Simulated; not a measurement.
I need a rigid scan of one bond length of BClH5NSi, SMILES NB[SiH2]Cl. Use the DFT code, driven from Python. Level of theory (for the species named): MP2, cc-pVDZ basis, multiplicity 1.

```yaml
atoms:
  - { symbol: N, position_ang: [0.2568, 1.7395, -0.1185] }
  - { symbol: B, position_ang: [-0.6207, 0.5768, 0.2941] }
  - { symbol: Si, position_ang: [0.0510, -1.2186, 0.0695] }
  - { symbol: Cl, position_ang: [-1.1036, -2.3008, -1.1851] }
  - { symbol: H, position_ang: [1.1109, 1.7375, 0.3800] }
  - { symbol: H, position_ang: [0.4370, 1.6770, -1.1435] }
  - { symbol: H, position_ang: [-1.6671, 0.7393, 0.7571] }
  - { symbol: H, position_ang: [0.1896, -1.8594, 1.3907] }
  - { symbol: H, position_ang: [1.4344, -1.1376, -0.4614] }
```

`scan_bclh5nsi.py`:
```python
# -*- coding: utf-8 -*-
"""Potential curve of BClH5NSi along one bond."""

import dft as az
from ase import Atoms
import numpy as np


def main():
    atoms = Atoms(["N", "B", "Si", "Cl", "H", "H", "H", "H", "H"], positions=[
        (0.2568, 1.7395, -0.1185),
        (-0.6207, 0.5768, 0.2941),
        (0.051, -1.2186, 0.0695),
        (-1.1036, -2.3008, -1.1851),
        (1.1109, 1.7375, 0.38),
        (0.437, 1.677, -1.1435),
        (-1.6671, 0.7393, 0.7571),
        (0.1896, -1.8594, 1.3907),
        (1.4344, -1.1376, -0.4614),
    ])
    system = az.Crystal.molecule_from_ase(atoms)

    symbols = [site.symbol for site in system.cartesian_sites]
    start = np.array([site.position_ang for site in system.cartesian_sites])
    axis = (start[7] - start[2]) / np.linalg.norm(start[7] - start[2])
    moving = [7]
    lengths, energies = [1.298, 1.357, 1.416, 1.475, 1.534, 1.593, 1.652, 1.74], []
    for length in lengths:
        xyz = start.copy()
        xyz[moving] += (length - np.linalg.norm(start[7] - start[2])) * axis
        point = az.Crystal.molecule()
        for symbol, place in zip(symbols, xyz):
            point = point.atom(symbol, place.tolist())
        calculation = point.calculation()
        calculation = calculation.basis(gaussian="cc-pVDZ")
        calculation = calculation.correlation("mp2", electrons="valence")
        report = calculation.run(threads=1, pin="off").report
        energies.append(report["free_energy_ev"])
        print(f"r = {length:6.3f} A  E = {energies[-1]:.5f} eV  <S^2> = {abs(report['mean_field']['state']['spin_squared']):.3f}")

    # quartic fit about the minimum
    fit = np.polynomial.Polynomial.fit(lengths, np.array(energies) - min(energies), 4).convert()
    roots = [r.real for r in fit.deriv().roots() if abs(r.imag) < 1e-9 and fit.deriv(2)(r.real) > 0]
    r_e = min(roots, key=lambda r: abs(r - lengths[int(np.argmin(energies))]))
    print(f"minimum of the fit at {r_e:.4f} A, force constant {fit.deriv(2)(r_e):.2f} eV/A^2")


if __name__ == "__main__":
    main()
```

Output of `python scan_bclh5nsi.py`:
```text
r =  1.298 A  E = -22611.80646 eV  <S^2> = 0.000
r =  1.357 A  E = -22612.06485 eV  <S^2> = 0.000
r =  1.416 A  E = -22612.21309 eV  <S^2> = 0.000
r =  1.475 A  E = -22612.27439 eV  <S^2> = 0.000
r =  1.534 A  E = -22612.26740 eV  <S^2> = 0.000
r =  1.593 A  E = -22612.20718 eV  <S^2> = 0.000
r =  1.652 A  E = -22612.10594 eV  <S^2> = 0.000
r =  1.740 A  E = -22611.89964 eV  <S^2> = 0.000
minimum of the fit at 1.4968 A, force constant 17.86 eV/A^2
```

Caveats:
- The settings weren't tested for convergence.
- The rest of the molecule is held rigid at a force-field or estimated start geometry, and the basis set is modest; single-reference methods fail as a bond breaks.
- The orbitals are restricted, so S² is zero by construction.
- S² is that of the Hartree-Fock reference.
- Timing: 8.6 s on 1 thread of Arm Neoverse V2, on a shared host, peak memory 0.22 GiB.
